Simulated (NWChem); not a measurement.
Species: ethylene glycol (C2H6O2); SMILES OCCO

```xyz
10

O     -0.5831    -1.3076    -0.1812
C      0.5992    -0.6760     0.2547
C      0.5553     0.7329    -0.2941
O     -0.5948     1.3990     0.1348
H     -0.7096    -2.1191     0.3178
H      0.6451    -0.6296     1.3599
H      1.5076    -1.1991    -0.1046
H      1.4342     1.2977     0.0561
H      0.6160     0.6830    -1.4015
H     -1.3174     0.7746    -0.0138
```
Atoms are numbered in this order, from 1.

Computed with NWChem. Coordinates come from a PBE0/def2-SVP optimisation. Level: PBE/def2-SVP with SMD (1 M gas to 1 M solution), gas-phase geometry.

```tsv
solvent	dielectric constant	solvation free energy (kcal/mol)	cavity-dispersion-structure term (kcal/mol)	dipole in solution (D)
water	78.4	-6.8	2.5	3.15
toluene	2.37	-4.0	-1.8	2.68
ethanol	24.9	…	…	…
dimethyl sulfoxide	46.8	-5.0	-1.3	2.86
```

Fill in the missing entries.


- ethanol, solvation free energy (kcal/mol): -7.6
- ethanol, cavity-dispersion-structure term (kcal/mol): 0.7
- ethanol, dipole in solution (D): 3.08
